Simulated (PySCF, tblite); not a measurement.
# C₆H₉FSeSi: geometry, infrared bands and NMR shifts

Aim: predict the infrared bands and NMR shifts of C₆H₉FSeSi (`C#C[C@@H]1C[SiH2]C[Se][C@@H]1F`).

The runs use tblite 0.8.0 and PySCF 2.14.0, with density-fitted response routines of our own; the level of theory stands in each step. All values are computed, except where a source is named. Atoms count from 0, in the outputs and in this text.

## 1. Starting geometry

18 atoms, charge 0, multiplicity 1; geometry from: force field or distance geometry start.

Bonds of the start (Å): C0–C1 1.21, C1–C2 1.46, C2–C3 1.55, C3–Si4 1.88, Si4–C5 1.85, C5–Se6 1.95, Se6–C7 1.96, C7–F8 1.38, C7–C2 1.55, C0–H9 1.05, C2–H10 1.11, C3–H11 1.10, C3–H12 1.10, Si4–H13 1.48, Si4–H14 1.46, C5–H15 1.11, C5–H16 1.10, C7–H17 1.10.

## 2. Relaxing the molecule with GFN2-xTB

What the job is given:

```
{"job": {"kind": "relax", "xc": "GFN2-xTB", "basis": "xTB"}, "charge": 0, "multiplicity": 1}
C      3.468600     0.568900    -0.430700
C      2.337700     0.223700    -0.155000
C      0.987900    -0.215700     0.205700
C      0.135000    -0.278800    -1.092500
Si    -1.578800    -0.965600    -0.753000
C     -2.327600     0.071000     0.590400
Se    -1.173400    -0.015100     2.158700
C      0.397800     0.751100     1.265400
F      0.074600     1.970000     0.705700
H      4.436400     0.880300    -0.675200
H      1.056100    -1.231300     0.642100
H      0.033500     0.716700    -1.543700
H      0.621200    -0.957900    -1.809900
H     -2.391100    -0.873300    -1.981200
H     -1.483600    -2.352900    -0.312700
H     -2.423200     1.123800     0.263900
H     -3.325100    -0.322300     0.851500
H      1.145400     0.913600     2.058700
```

Command:

```bash
> OMP_NUM_THREADS=1 python probes_run.py task.json out
```

The driver reads the jobs from task.json and runs them one after another.

**Question.** This job is followed by: GFN2-xTB harmonic vibrations, gas phase; GIAO PBE0/pcSseg-1 NMR shielding, non-relativistic, gas phase. What will the session give for the following? strongest single infrared mode (GFN2-xTB); zero-point energy (GFN2-xTB); 13C shifts against TMS (PBE0/pcSseg-1); 1H shifts against TMS (PBE0/pcSseg-1); 29Si shifts against TMS (PBE0/pcSseg-1); 77Se shifts against Me2Se (PBE0/pcSseg-1); 19F shifts against CFCl3 (PBE0/pcSseg-1); surface potential, least and greatest.

**Answer**, as computed:

| quantity | value |
| --- | --- |
| strongest single infrared mode (GFN2-xTB) | 2254 cm⁻¹, 391 km/mol |
| zero-point energy (GFN2-xTB) | 79.0 kcal/mol |
| 13C shifts against TMS (PBE0/pcSseg-1) | 103.6, 92.3, 77.6, 39.6, 12.8, 5.8 ppm |
| 1H shifts against TMS (PBE0/pcSseg-1) | 6.06, 4.49, 4.40, 3.21, 2.54, 1.78, 1.73, 1.21, 1.17 ppm |
| 29Si shifts against TMS (PBE0/pcSseg-1) | -51.0 ppm |
| 77Se shifts against Me2Se (PBE0/pcSseg-1) | 322 ppm |
| 19F shifts against CFCl3 (PBE0/pcSseg-1) | -205.9 ppm |
| surface potential, least and greatest | -0.93 V and 1.34 V |

Relaxing lowered the energy by 0.154 eV in 50 steps; the close pair that moved most is Si4–C5, from 1.855 to 1.904 Å. No mode is imaginary among the 48: a minimum at this level. The strongest single mode, at 2254 cm⁻¹, moves mainly H13. GFN2-xTB is a fitted tight-binding method: band positions and strengths are rough. Its intensities can rank the bands wrongly. C7 (sp3 CH bonded to F and Se) lies farthest downfield among carbon, at 103.6 ppm; deshielded by the electronegative neighbour. H17 (hydrogen on an sp3 CH bonded to F and Se) lies farthest downfield among hydrogen, at 6.06 ppm; its carbon carries F, hence the downfield position. At PBE0/pcSseg-1: Shielding is most anisotropic at Se6 (span 1039 ppm, paramagnetic term -1561 ppm). Spin-orbit coupling is left out, which matters for shieldings and couplings at and beside the heavy atoms.

Wall time with 18 atoms in the input: PBE0/pcSseg-1 NMR shielding in PySCF, 66 s, on one thread of Arm Neoverse V1. Time covers all that its run computed. The hosts were shared, so the times are rough.
